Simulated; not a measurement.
# ScGaSe: the cost of one run

Method: DFT PBE, scalar-relativistic, plane waves, PAW.

1 further run of the same task is left out (it didn't finish). Runs told in other sessions of the task aren't counted.

### Step 1. The starting structure

It takes space group P4/mmm (No. 123, tetragonal). The conventional cell has a = 4.312 Å, b = 4.312 Å, c = 4.162 Å, α = 90.00°, β = 90.00°, γ = 90.00°. Around Sc (site symmetry 4/mmm) lie 2 Se at 2.08 Å. Ga (site symmetry 4/mmm) is surrounded by 4 Se at 3.05 Å. Se (site symmetry 4/mmm) has 2 Sc at 2.08 Å and 4 Ga at 3.05 Å in its first shell of neighbours.

Structure file:

```xyz
3
Lattice="4.3120 0.0000 0.0000 0.0000 4.3120 0.0000 0.0000 0.0000 4.1619" Properties=species:S:1:pos:R:3 pbc="T T T"
Sc    0.0000    0.0000    2.0810
Ga    2.1560    2.1560    0.0000
Se    0.0000    0.0000    0.0000
```

Recipe of the guess: random cell by space group and Wyckoff sites (P4/mmm, No. 123). Its size is a rough estimate.

### Step 2. The guess as it stands, on a coarse mesh

The input, input.yaml:

```yaml
crystal:
  lattice:
    - [4.31202302, 0.0, 0.0]
    - [0.0, 4.31202302, 0.0]
    - [0.0, 0.0, 4.16191324]
  atoms:
    - { symbol: Sc, position: [0.0, 0.0, 0.5] }
    - { symbol: Ga, position: [0.5, 0.5, 0.0] }
    - { symbol: Se, position: [0.0, 0.0, 0.0] }
basis:
  ecutwfc: 420
kpoints:
  mp_grid: { grid: [4, 4, 4] }
hamiltonian:
  xc: pbe
scf:
  occupations: { method: gaussian, width: 0.1 }
  lower_state_search: "off"
output:
  forces: true
  stress: true
  eigenvalues: true
```

Launch:

```sh
> dft run input.yaml --threads 1 --pin off --max-ram 2560MiB --backend cpu --events-out ev --progress --plain --runs-dir out
```

Q: Estimate wall time and peak memory on 1 thread of Intel Xeon at 2.50GHz (Skylake/Cascade Lake), shared host.

About 6.6 s, with a peak of 0.4 GiB.
